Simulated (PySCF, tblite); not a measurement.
# C5H6O2: tautomers, NMR shifts, electronic excitations

What do calculations give for the tautomers, NMR shifts, electronic excitations of C5H6O2 (`C=CCC(=O)C=O`)?

Programs: tblite 0.8.0 and PySCF 2.14.0, with routines of our own; each step states its level. All values are computed. Atoms count from 0.

### Step 1. The system as given

13 atoms, charge 0, multiplicity 1; geometry from: start built from the parent or by distance geometry.

### Step 2. Optimising the geometry with GFN2-xTB

The job: settings as JSON, then the geometry in Å.

```
{"job": {"kind": "relax", "xc": "GFN2-xTB", "basis": "xTB"}, "charge": 0, "multiplicity": 1}
C      1.611800     1.431000    -0.746200
C      0.922900     0.682300     0.114900
C      0.433500    -0.710000    -0.157500
C     -1.092000    -0.671900    -0.302700
O     -1.709700    -0.626200    -1.328200
C     -1.898400    -0.720000     0.990800
O     -1.348200    -0.831300     2.076800
H      1.804400     1.113500    -1.750900
H      1.964200     2.416300    -0.462100
H      0.759000     1.050600     1.151000
H      0.816400    -1.090400    -1.110500
H      0.714100    -1.416000     0.616800
H     -2.986800    -0.626800     0.872400
```

Command:

```bash
$ OMP_NUM_THREADS=1 python redox_run.py task.json out
```

This one command runs all jobs of the session in turn.

The program printed:

```text
step      E/eV     max force
  0    -593.31210    2.364
  1    -593.33955    2.904
  2    -593.39383    0.423
  3    -593.40387    0.302
  4    -593.41686    0.298
  5    -593.41949    0.215
  6    -593.42163    0.158
  7    -593.42395    0.157
  8    -593.42475    0.068
  9    -593.42530    0.070
 10    -593.42587    0.084
 11    -593.42649    0.086
 12    -593.42718    0.075
 13    -593.42786    0.066
 14    -593.42850    0.082
 15    -593.42908    0.082
 16    -593.42959    0.070
 17    -593.43006    0.072
 18    -593.43051    0.055
 19    -593.43090    0.064
 20    -593.43123    0.050
 21    -593.43151    0.043
 22    -593.43175    0.043
 23    -593.43195    0.032
 24    -593.43209    0.028
 25    -593.43220    0.029
 26    -593.43234    0.035
 27    -593.43250    0.040
 28    -593.43266    0.036
 29    -593.43279    0.029
 30    -593.43290    0.028
 31    -593.43300    0.028
 32    -593.43310    0.027
 33    -593.43316    0.023
 34    -593.43320    0.014
 35    -593.43323    0.016
 36    -593.43326    0.018
 37    -593.43331    0.022
 38    -593.43336    0.023
 39    -593.43343    0.025
 40    -593.43352    0.026
 41    -593.43361    0.027
 42    -593.43369    0.022
 43    -593.43375    0.022
 44    -593.43383    0.025
 45    -593.43395    0.043
 46    -593.43414    0.056
 47    -593.43441    0.052
 48    -593.43464    0.041
 49    -593.43480    0.036
 50    -593.43497    0.038
 51    -593.43515    0.046
 52    -593.43531    0.030
 53    -593.43542    0.022
 54    -593.43549    0.018
 55    -593.43554    0.019
 56    -593.43556    0.009
```

Step by step: (not every step is listed)

| step | energy from step 0 (eV) | largest force (eV/Å) |
| --- | --- | --- |
| 0 | 0.0000 | 2.3640 |
| 1 | -0.0275 | 2.9037 |
| 2 | -0.0817 | 0.4227 |
| 3 | -0.0918 | 0.3022 |
| 4 | -0.1048 | 0.2978 |
| 5 | -0.1074 | 0.2146 |
| 6 | -0.1095 | 0.1577 |
| 7 | -0.1119 | 0.1567 |
| 8 | -0.1127 | 0.0684 |
| 12 | -0.1151 | 0.0753 |
| 16 | -0.1175 | 0.0701 |
| 20 | -0.1191 | 0.0504 |
| 24 | -0.1200 | 0.0283 |
| 28 | -0.1206 | 0.0360 |
| 32 | -0.1210 | 0.0268 |
| 36 | -0.1212 | 0.0176 |
| 40 | -0.1214 | 0.0262 |
| 44 | -0.1217 | 0.0252 |
| 48 | -0.1225 | 0.0412 |
| 51 | -0.1231 | 0.0459 |
| 52 | -0.1232 | 0.0300 |
| 53 | -0.1233 | 0.0220 |
| 54 | -0.1234 | 0.0181 |
| 55 | -0.1234 | 0.0185 |
| 56 | -0.1235 | 0.0086 |

Distances of close pairs at the start and the end, largest changes first:

| bond | before (Å) | after (Å) | change (Å) |
| --- | --- | --- | --- |
| C1–H9 | 1.112 | 1.081 | -0.031 |
| C2–C3 | 1.533 | 1.504 | -0.029 |
| C5–O6 | 1.222 | 1.198 | -0.025 |
| C0–C1 | 1.333 | 1.319 | -0.014 |
| C0–H8 | 1.084 | 1.076 | -0.008 |
| C2–H11 | 1.085 | 1.092 | +0.007 |
| C5–H12 | 1.099 | 1.105 | +0.006 |
| C3–O4 | 1.198 | 1.204 | +0.006 |

The final coordinates are the input of the step that follows.

### Step 3. Harmonic vibrations with GFN2-xTB

The job: settings as JSON, then the geometry in Å.

```
{"job": {"kind": "ir", "xc": "GFN2-xTB", "basis": "xTB"}, "charge": 0, "multiplicity": 1}
C      1.537316     1.426486    -0.695086
C      0.892391     0.634416     0.139087
C      0.432390    -0.754608    -0.216723
C     -1.067237    -0.725506    -0.328391
O     -1.687480    -0.751222    -1.360459
C     -1.805191    -0.622750     1.005414
O     -1.292548    -0.790095     2.074810
H      1.782378     1.118771    -1.698181
H      1.855210     2.413363    -0.405768
H      0.648179     0.957403     1.141637
H      0.865576    -1.071787    -1.164948
H      0.710122    -1.438689     0.587681
H     -2.879884    -0.394809     0.885471
```

The program printed:

```text
mode    cm-1     km/mol
  1      39.6      8.23
  2      51.5      2.38
  3      69.8      8.32
  4     177.9      1.45
  5     245.9     10.91
  6     417.1      2.37
  7     460.6     29.82
  8     495.7     10.81
  9     580.6      6.39
 10     619.8     20.42
 11     808.5      6.47
 12     891.8     10.62
 13     897.5     13.49
 14     925.8      1.02
 15     956.5     15.88
 16    1023.4     18.15
 17    1067.7     10.96
 18    1151.0     16.67
 19    1169.2     85.34
 20    1235.2     14.65
 21    1285.5     10.76
 22    1314.2     26.06
 23    1401.8      2.29
 24    1425.9      5.28
 25    1707.8     30.97
 26    1762.3    249.12
 27    1786.6    130.34
 28    2804.0     90.46
 29    2978.3      2.41
 30    3016.6     10.80
 31    3072.4     20.34
 32    3104.5     11.66
 33    3133.1     33.18
ZPE 251.682  H(298)-E 274.996  G(298)-E 166.921 kJ/mol  S 362.49 J/(mol K)
```

The strongest bands and the atoms that carry them (share of the mass-weighted mode):

| cm⁻¹ | km/mol | atoms |
| --- | --- | --- |
| 461 | 29.8 | O4 43 %, C5 14 % |
| 1169 | 85.3 | C3 46 %, H10 16 %, H11 16 %, C2 13 % |
| 1314 | 26.1 | H12 84 % |
| 1708 | 31.0 | C1 49 %, C0 41 % |
| 1762 | 249.1 | C3 60 %, O4 37 % |
| 1787 | 130.3 | C5 58 %, O6 40 % |
| 2804 | 90.5 | H12 93 % |
| 3133 | 33.2 | H8 60 %, H7 29 % |

### Step 4. Relaxing the molecule at PBE0-D3(BJ)/def2-SVP

The job, as its differences from that of step 3:

```diff
@@ -1,2 +1,2 @@
-{"job": {"kind": "ir", "xc": "GFN2-xTB", "basis": "xTB"}, "charge": 0, "multiplicity": 1}
+{"job": {"xc": "PBE0", "basis": "def2-SVP", "d3": "d3bj", "grid": 1, "kind": "geom"}, "charge": 0, "multiplicity": 1}
 C      1.537316     1.426486    -0.695086
```

The program printed:

```text
step   0  E = -343.89763839  max force = 0.015435
step   1  E = -343.89970128  max force = 0.003693
step   2  E = -343.89935202  max force = 0.003129
step   3  E = -343.89976621  max force = 0.001254
step   4  E = -343.89979322  max force = 0.005714
step   5  E = -343.89986360  max force = 0.001069
step   6  E = -343.89987148  max force = 0.000929
step   7  E = -343.89987717  max force = 0.000234
optimisation converged
```

Wall time 76 s (1 thread of Intel Xeon at 2.70GHz, shared host).

Relaxation path: (the energy doesn't fall at every step)

| step | energy from step 0 (eV) | largest force component (eV/Å) |
| --- | --- | --- |
| 0 | 0.0000 | 0.7937 |
| 1 | -0.0561 | 0.1899 |
| 2 | -0.0466 | 0.1609 |
| 3 | -0.0579 | 0.0645 |
| 4 | -0.0586 | 0.2938 |
| 5 | -0.0606 | 0.0550 |
| 6 | -0.0608 | 0.0478 |
| 7 | -0.0609 | 0.0120 |

Close pairs (by a distance rule), those that changed most:

| bond | before (Å) | after (Å) | change (Å) |
| --- | --- | --- | --- |
| C0–H7 | 1.077 | 1.095 | +0.017 |
| C0–H8 | 1.076 | 1.093 | +0.017 |
| C0–C1 | 1.319 | 1.333 | +0.014 |
| C1–H9 | 1.081 | 1.095 | +0.014 |
| C5–H12 | 1.105 | 1.119 | +0.014 |
| C2–H11 | 1.092 | 1.104 | +0.012 |
| C2–H10 | 1.090 | 1.099 | +0.009 |
| C2–C3 | 1.504 | 1.510 | +0.006 |

The end geometry stands in the next job.

| at the end point | value |
| --- | --- |
| point group (found at 0.08 Å tolerance) | C1 |
| rotational constants (GHz, main isotopes) | 3.861, 2.017, 1.487 |
| dipole moment (D) | 0.84 |

### Step 5. Single point (C5H6O2): PBE0-D3(BJ)/def2-TZVP

Geometry: PBE0-D3(BJ)/def2-SVP.

The job: settings as JSON, then the geometry in Å.

```
{"job": {"kind": "sp", "xc": "PBE0", "basis": "def2-TZVP", "d3": "d3bj", "grid": 2}, "charge": 0, "multiplicity": 1}
C      1.588559     1.392065    -0.700584
C      0.957248     0.596138     0.162697
C      0.427098    -0.768203    -0.182893
C     -1.077402    -0.751624    -0.309566
O     -1.683793    -0.927088    -1.336120
C     -1.882781    -0.497581     0.965696
O     -1.381896    -0.379281     2.049645
H      1.775185     1.085468    -1.734934
H      1.949862     2.378807    -0.399300
H      0.779768     0.932675     1.189794
H      0.832770    -1.126355    -1.138998
H      0.693033    -1.480205     0.617185
H     -2.985996    -0.454863     0.784496
```

The program printed:

```text
coarse grid: 11328 points
cycle   1  E = -344.0776185390  dE =  1.052e+00  |g| = 1.051e+00  |ddm| = 2.885e+00
cycle   2  E = -343.3120208913  dE =  7.656e-01  |g| = 2.291e+00  |ddm| = 2.982e+00
cycle   3  E = -344.2902379449  dE = -9.782e-01  |g| = 1.329e-01  |ddm| = 2.270e+00
cycle   4  E = -344.2933318284  dE = -3.094e-03  |g| = 8.131e-02  |ddm| = 1.872e-01
cycle   5  E = -344.2947824161  dE = -1.451e-03  |g| = 2.682e-02  |ddm| = 6.600e-02
cycle   6  E = -344.2949247801  dE = -1.424e-04  |g| = 9.221e-03  |ddm| = 2.268e-02
cycle   7  E = -344.2949400697  dE = -1.529e-05  |g| = 3.126e-03  |ddm| = 8.983e-03
cycle   8  E = -344.2949417512  dE = -1.682e-06  |g| = 1.112e-03  |ddm| = 3.134e-03
final grid: 110688 points
cycle   9  E = -344.2852025521  dE = -3.777e-05  |g| = 1.377e-02  |ddm| = 7.153e-02
cycle  10  E = -344.2851018306  dE =  1.007e-04  |g| = 2.716e-02  |ddm| = 2.658e-02
cycle  11  E = -344.2852374138  dE = -1.356e-04  |g| = 2.367e-03  |ddm| = 1.841e-02
cycle  12  E = -344.2852386433  dE = -1.229e-06  |g| = 3.736e-04  |ddm| = 1.779e-03
cycle  13  E = -344.2852386611  dE = -1.780e-08  |g| = 2.651e-04  |ddm| = 4.405e-04
cycle  14  E = -344.2852386771  dE = -1.605e-08  |g| = 5.387e-05  |ddm| = 2.127e-04
cycle  15  E = -344.2852386776  dE = -4.611e-10  |g| = 2.592e-05  |ddm| = 7.180e-05
converged SCF energy = -344.2852386776
```

Wall time 33 s (1 thread of Intel Xeon at 2.70GHz, shared host); peak memory 0.74 GiB.

### Step 6. Single point (C₅H₆O₂): PBE0-D3(BJ)/def2-TZVP in dichloromethane

Geometry: PBE0-D3(BJ)/def2-SVP.

The job, as its differences from that of step 5:

```diff
@@ -1,2 +1,2 @@
-{"job": {"kind": "sp", "xc": "PBE0", "basis": "def2-TZVP", "d3": "d3bj", "grid": 2}, "charge": 0, "multiplicity": 1}
+{"job": {"kind": "sp", "xc": "PBE0", "basis": "def2-TZVP", "d3": "d3bj", "grid": 2, "solvent": "dichloromethane"}, "charge": 0, "multiplicity": 1}
 C      1.588559     1.392065    -0.700584
```

The program printed:

```text
final grid: 110688 points
cycle   1  E = -344.2926768152  dE = -3.101e-04  |g| = 4.762e-02  |ddm| = 1.939e-01
cycle   2  E = -344.2913976791  dE =  1.279e-03  |g| = 9.729e-02  |ddm| = 8.835e-02
cycle   3  E = -344.2931018602  dE = -1.704e-03  |g| = 2.759e-03  |ddm| = 5.805e-02
cycle   4  E = -344.2931032776  dE = -1.417e-06  |g| = 1.422e-03  |ddm| = 3.458e-03
cycle   5  E = -344.2931037251  dE = -4.475e-07  |g| = 6.117e-04  |ddm| = 1.448e-03
cycle   6  E = -344.2931037968  dE = -7.174e-08  |g| = 2.425e-04  |ddm| = 6.010e-04
cycle   7  E = -344.2931038079  dE = -1.107e-08  |g| = 6.545e-05  |ddm| = 2.402e-04
cycle   8  E = -344.2931038087  dE = -7.632e-10  |g| = 2.019e-05  |ddm| = 5.289e-05
converged SCF energy = -344.2931038087
```

It took 31 s on 1 thread of Intel Xeon at 2.70GHz, shared host; peak memory 0.79 GiB.

### Step 7. Single point (C5H6O2): PBE0-D3(BJ)/def2-TZVP in 1,4-dioxane

Geometry: PBE0-D3(BJ)/def2-SVP.

The job, as its differences from that of step 6:

```diff
@@ -1,2 +1,2 @@
-{"job": {"kind": "sp", "xc": "PBE0", "basis": "def2-TZVP", "d3": "d3bj", "grid": 2, "solvent": "dichloromethane"}, "charge": 0, "multiplicity": 1}
+{"job": {"kind": "sp", "xc": "PBE0", "basis": "def2-TZVP", "d3": "d3bj", "grid": 2, "solvent": "1,4-dioxane"}, "charge": 0, "multiplicity": 1}
 C      1.588559     1.392065    -0.700584
```

The program printed:

```text
final grid: 110688 points
cycle   1  E = -344.2891836603  dE = -7.414e-05  |g| = 2.666e-02  |ddm| = 1.062e-01
cycle   2  E = -344.2887549013  dE =  4.288e-04  |g| = 5.587e-02  |ddm| = 5.419e-02
cycle   3  E = -344.2893176056  dE = -5.627e-04  |g| = 1.640e-03  |ddm| = 3.464e-02
cycle   4  E = -344.2893180933  dE = -4.876e-07  |g| = 8.721e-04  |ddm| = 1.978e-03
cycle   5  E = -344.2893182563  dE = -1.630e-07  |g| = 3.507e-04  |ddm| = 7.772e-04
cycle   6  E = -344.2893182806  dE = -2.430e-08  |g| = 1.245e-04  |ddm| = 3.533e-04
cycle   7  E = -344.2893182833  dE = -2.710e-09  |g| = 4.642e-05  |ddm| = 1.377e-04
converged SCF energy = -344.2893182833
```

Run time: 26 s. Hardware: 1 thread of Intel Xeon at 2.70GHz, shared host; peak memory 0.79 GiB.

### Step 8. Single point (C₅H₆O₂): PBE0-D3(BJ)/def2-TZVP in water

Geometry: PBE0-D3(BJ)/def2-SVP.

The job, as its differences from that of step 7:

```diff
@@ -1,2 +1,2 @@
-{"job": {"kind": "sp", "xc": "PBE0", "basis": "def2-TZVP", "d3": "d3bj", "grid": 2, "solvent": "1,4-dioxane"}, "charge": 0, "multiplicity": 1}
+{"job": {"kind": "sp", "xc": "PBE0", "basis": "def2-TZVP", "d3": "d3bj", "grid": 2, "solvent": "water"}, "charge": 0, "multiplicity": 1}
 C      1.588559     1.392065    -0.700584
```

The program printed:

```text
final grid: 110688 points
cycle   1  E = -344.2939441214  dE = -4.442e-04  |g| = 5.461e-02  |ddm| = 2.243e-01
cycle   2  E = -344.2923048284  dE =  1.639e-03  |g| = 1.105e-01  |ddm| = 9.860e-02
cycle   3  E = -344.2945026291  dE = -2.198e-03  |g| = 3.158e-03  |ddm| = 6.517e-02
cycle   4  E = -344.2945045022  dE = -1.873e-06  |g| = 1.619e-03  |ddm| = 4.135e-03
cycle   5  E = -344.2945050965  dE = -5.943e-07  |g| = 6.925e-04  |ddm| = 1.772e-03
cycle   6  E = -344.2945051869  dE = -9.038e-08  |g| = 2.871e-04  |ddm| = 6.864e-04
cycle   7  E = -344.2945052026  dE = -1.570e-08  |g| = 6.874e-05  |ddm| = 2.732e-04
cycle   8  E = -344.2945052034  dE = -8.230e-10  |g| = 2.294e-05  |ddm| = 5.630e-05
converged SCF energy = -344.2945052034
```

Run time: 32 s. Hardware: 1 thread of Intel Xeon at 2.70GHz, shared host; peak memory 0.81 GiB.

### Step 9. Geometry optimisation with GFN2-xTB

This step treats C₅H₆O₂, `C/C=C/C(=O)C=O`.

The job: settings as JSON, then the geometry in Å.

```
{"job": {"kind": "relax", "xc": "GFN2-xTB", "basis": "xTB"}, "charge": 0, "multiplicity": 1}
C      2.327200    -0.005800     0.424600
C      1.031800    -0.109800    -0.372300
C     -0.160600     0.039500     0.185700
C     -1.397100    -0.072900    -0.679900
O     -1.383100    -0.353100    -1.843100
C     -2.744800     0.112000     0.005500
O     -2.828900     0.383000     1.191500
H      2.140400     0.246700     1.487900
H      2.875600    -0.948000     0.382000
H      2.927400     0.788400     0.010200
H      1.141500    -0.358000    -1.414600
H     -0.330500     0.275400     1.231500
H     -3.607600     0.003500    -0.644500
```

The program printed:

```text
step      E/eV     max force
  0    -593.59202    2.297
  1    -593.65154    2.651
  2    -593.71143    0.635
  3    -593.72236    0.587
  4    -593.73196    0.266
  5    -593.73703    0.207
  6    -593.73849    0.126
  7    -593.74000    0.108
  8    -593.74150    0.078
  9    -593.74191    0.069
 10    -593.74243    0.047
 11    -593.74261    0.033
 12    -593.74274    0.032
 13    -593.74282    0.034
 14    -593.74293    0.036
 15    -593.74302    0.032
 16    -593.74310    0.028
 17    -593.74316    0.022
 18    -593.74322    0.021
 19    -593.74327    0.019
 20    -593.74329    0.016
 21    -593.74331    0.016
 22    -593.74333    0.014
 23    -593.74335    0.017
 24    -593.74338    0.017
 25    -593.74340    0.015
 26    -593.74342    0.016
 27    -593.74345    0.016
 28    -593.74349    0.020
 29    -593.74352    0.017
 30    -593.74355    0.010
```

Relaxation path:

| step | energy from step 0 (eV) | largest force (eV/Å) |
| --- | --- | --- |
| 0 | 0.0000 | 2.2970 |
| 1 | -0.0595 | 2.6509 |
| 2 | -0.1194 | 0.6347 |
| 3 | -0.1303 | 0.5873 |
| 4 | -0.1399 | 0.2656 |
| 5 | -0.1450 | 0.2066 |
| 6 | -0.1465 | 0.1261 |
| 7 | -0.1480 | 0.1076 |
| 8 | -0.1495 | 0.0784 |
| 9 | -0.1499 | 0.0694 |
| 10 | -0.1504 | 0.0475 |
| 11 | -0.1506 | 0.0333 |
| 12 | -0.1507 | 0.0316 |
| 13 | -0.1508 | 0.0345 |
| 14 | -0.1509 | 0.0362 |
| 15 | -0.1510 | 0.0317 |
| 16 | -0.1511 | 0.0278 |
| 17 | -0.1511 | 0.0222 |
| 18 | -0.1512 | 0.0206 |
| 19 | -0.1513 | 0.0193 |
| 20 | -0.1513 | 0.0161 |
| 21 | -0.1513 | 0.0162 |
| 22 | -0.1513 | 0.0136 |
| 23 | -0.1513 | 0.0172 |
| 24 | -0.1514 | 0.0169 |
| 25 | -0.1514 | 0.0153 |
| 26 | -0.1514 | 0.0159 |
| 27 | -0.1514 | 0.0164 |
| 28 | -0.1515 | 0.0202 |
| 29 | -0.1515 | 0.0172 |
| 30 | -0.1515 | 0.0099 |

Close pairs (by a distance rule), those that changed most:

| bond | before (Å) | after (Å) | change (Å) |
| --- | --- | --- | --- |
| C2–C3 | 1.514 | 1.458 | -0.056 |
| C0–C1 | 1.524 | 1.479 | -0.045 |
| C0–H7 | 1.109 | 1.087 | -0.022 |
| C5–O6 | 1.219 | 1.199 | -0.021 |
| C5–H12 | 1.086 | 1.105 | +0.020 |
| C3–O4 | 1.197 | 1.215 | +0.019 |
| C1–C2 | 1.325 | 1.337 | +0.012 |
| C0–H9 | 1.078 | 1.090 | +0.012 |

The final coordinates are the input of the step that follows.

### Step 10. Harmonic vibrations with GFN2-xTB

The job: settings as JSON, then the geometry in Å.

```
{"job": {"kind": "ir", "xc": "GFN2-xTB", "basis": "xTB"}, "charge": 0, "multiplicity": 1}
C      2.297878     0.001362     0.434456
C      1.044225    -0.116834    -0.341994
C     -0.188005     0.040756     0.152739
C     -1.373695    -0.093531    -0.684179
O     -1.379911    -0.352955    -1.871277
C     -2.699098     0.120646     0.042395
O     -2.804836     0.383591     1.207139
H      2.101982     0.236809     1.476981
H      2.858018    -0.931795     0.374035
H      2.926241     0.779639     0.001587
H      1.146805    -0.349812    -1.395299
H     -0.365106     0.275070     1.192753
H     -3.573274     0.008026    -0.624792
```

The program printed:

```text
mode    cm-1     km/mol
  1      71.2     20.84
  2      86.1      4.54
  3     128.2      1.26
  4     162.8      1.28
  5     180.3      0.13
  6     267.5     14.63
  7     385.5      0.60
  8     509.7      6.26
  9     539.0     13.52
 10     626.6     74.13
 11     745.9      0.02
 12     883.0     14.45
 13     910.1      4.05
 14     979.8     16.12
 15     982.7     29.68
 16    1023.4      0.14
 17    1105.9      9.08
 18    1163.9      1.64
 19    1264.0      7.79
 20    1286.3      3.56
 21    1319.8     32.12
 22    1387.1     24.58
 23    1454.4      8.47
 24    1461.3     50.41
 25    1642.5    449.84
 26    1713.9    136.28
 27    1785.0    129.52
 28    2801.3    104.04
 29    2998.9      8.87
 30    3015.3      6.95
 31    3047.0      0.85
 32    3060.1     23.82
 33    3086.4     14.96
ZPE 251.664  H(298)-E 275.277  G(298)-E 166.398 kJ/mol  S 365.18 J/(mol K)
```

Which atoms move in the most intense modes:

| cm⁻¹ | km/mol | atoms |
| --- | --- | --- |
| 627 | 74.1 | C5 40 %, C3 16 %, O6 16 % |
| 983 | 29.7 | H11 36 %, H10 16 %, H8 15 %, H9 15 % |
| 1320 | 32.1 | H12 80 % |
| 1461 | 50.4 | H9 36 %, H8 34 %, H7 21 % |
| 1642 | 449.8 | C1 40 %, C2 36 %, C3 12 % |
| 1714 | 136.3 | C3 51 %, O4 30 % |
| 1785 | 129.5 | C5 59 %, O6 40 % |
| 2801 | 104.0 | H12 93 % |

### Step 11. Geometry optimisation at PBE0-D3(BJ)/def2-SVP

This step treats C5H6O2, `C/C=C/C(=O)C=O`.

The job, as its differences from that of step 10:

```diff
@@ -1,2 +1,2 @@
-{"job": {"kind": "ir", "xc": "GFN2-xTB", "basis": "xTB"}, "charge": 0, "multiplicity": 1}
+{"job": {"xc": "PBE0", "basis": "def2-SVP", "d3": "d3bj", "grid": 1, "kind": "geom"}, "charge": 0, "multiplicity": 1}
 C      2.297878     0.001362     0.434456
```

The program printed:

```text
step   0  E = -343.91139797  max force = 0.010044
step   1  E = -343.91264216  max force = 0.002518
step   2  E = -343.91258828  max force = 0.000734
step   3  E = -343.91264782  max force = 0.000474
step   4  E = -343.91265785  max force = 0.001052
step   5  E = -343.91266143  max force = 0.000489
step   6  E = -343.91266263  max force = 0.000461
step   7  E = -343.91264596  max force = 0.001473
step   8  E = -343.91265474  max force = 0.000859
step   9  E = -343.91266528  max force = 0.000411
optimisation converged
```

Run time: 99 s. Hardware: 1 thread of Intel Xeon at 2.70GHz, shared host; peak memory 0.62 GiB.

Step by step: (the energy doesn't fall at every step)

| step | energy from step 0 (eV) | largest force component (eV/Å) |
| --- | --- | --- |
| 0 | 0.0000 | 0.5165 |
| 1 | -0.0339 | 0.1295 |
| 2 | -0.0324 | 0.0377 |
| 3 | -0.0340 | 0.0244 |
| 4 | -0.0343 | 0.0541 |
| 5 | -0.0344 | 0.0251 |
| 6 | -0.0344 | 0.0237 |
| 7 | -0.0340 | 0.0757 |
| 8 | -0.0342 | 0.0442 |
| 9 | -0.0345 | 0.0211 |

Distances of close pairs at the start and the end, largest changes first:

| bond | before (Å) | after (Å) | change (Å) |
| --- | --- | --- | --- |
| C1–H10 | 1.084 | 1.098 | +0.014 |
| C5–H12 | 1.105 | 1.119 | +0.013 |
| C0–H8 | 1.090 | 1.103 | +0.013 |
| C0–H9 | 1.090 | 1.103 | +0.013 |
| C2–H11 | 1.081 | 1.094 | +0.013 |
| C0–H7 | 1.087 | 1.099 | +0.012 |
| C2–C3 | 1.458 | 1.469 | +0.012 |
| C1–C2 | 1.337 | 1.343 | +0.006 |

The final coordinates are the input of the step that follows.

| at the end point | value |
| --- | --- |
| point group (found at 0.08 Å tolerance) | Cs |
| rotational constants (GHz, main isotopes) | 5.243, 1.513, 1.183 |
| dipole moment (D) | 2.42 |

[end of part 1 of 4]
